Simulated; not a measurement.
This script makes vertical energies of changing the electron count of CH6AlFOSi, SMILES C[SiH](O)[AlH][F] with the program's Python interface.

`ip.py`
```python
# -*- coding: utf-8 -*-
from dataclasses import dataclass

import dft as az
from ase import Atoms


@dataclass
class RunConfig:
    basis: str = "6-31G"
    functional: str = "r2scan"
    dispersion: str = "d3bj"


cfg = RunConfig()


def energy_of(molecule, charge=0, unpaired=0):
    calc = (
        molecule.calculation()
        .basis(gaussian=cfg.basis)
        .functional(cfg.functional, dispersion=cfg.dispersion)
    )
    if charge:
        calc = calc.charge(charge)
    if unpaired:
        calc = calc.spin("collinear", total=unpaired)
    return calc.run(threads=1).report["free_energy_ev"]


def main():
    atoms = Atoms(["C", "Si", "O", "Al", "F", "H", "H", "H", "H", "H", "H"], positions=[
        (-0.5943, 0.9432, 1.0764),
        (0.3591, -0.4686, 0.4627),
        (1.9925, -0.0384, 0.4086),
        (-0.2829, -1.0655, -1.7041),
        (-0.253, 0.1054, -3.0668),
        (-0.5051, 1.8602, 0.3715),
        (-0.278, 1.2778, 2.0852),
        (-1.6769, 0.7244, 1.0901),
        (0.1759, -1.5842, 1.4201),
        (2.0762, 0.7282, -0.1788),
        (-0.948, -2.5395, -1.9445),
    ])
    system = az.Crystal.molecule_from_ase(atoms)

    parent = energy_of(system, 0, 0)
    cation = energy_of(system, 1, 1)
    print(f"E(N)   = {parent:.5f} eV")
    print(f"E(N-1) = {cation:.5f} eV  (1 unpaired)")
    print(f"vertical ionisation energy {cation - parent:.3f} eV")


if __name__ == "__main__":
    main()
```

What does it cost to change the electron count at this fixed geometry?

At this unrelaxed geometry removing an electron costs 9.18 eV.

The run itself:

Running `python ip.py` prints:
```text
DeckWarning: the engine holds no damping parameters fitted to this dispersion correction and functional, so the run takes those fitted to r2scan beside the three-body term, which d3bj leaves out (hamiltonian.dispersion, under Limitations)
E(N)   = -20367.40925 eV
E(N-1) = -20358.22999 eV  (1 unpaired)
vertical ionisation energy 9.179 eV
```
(Warnings from the package without file and line.)

These settings explore the input space; basis and method may be short of convergence. The geometry is a force-field or estimated start, not a minimum of this method, and the basis set is short of its limit. All parts are taken at fixed geometry, without zero-point energy. At an unrelaxed start these energies can be a whole eV from those at the minimum, and a small affinity can change sign. A dispersion term here runs with damping parameters fitted for another variant or functional. Run time: 18 s on 1 thread of Arm Neoverse V1, with other jobs on the host, peak memory 0.28 GiB.

(A comment or docstring line of the script was reworded after the run, the code is as it ran; lines on the test bed's own set-up are left out of the output.)
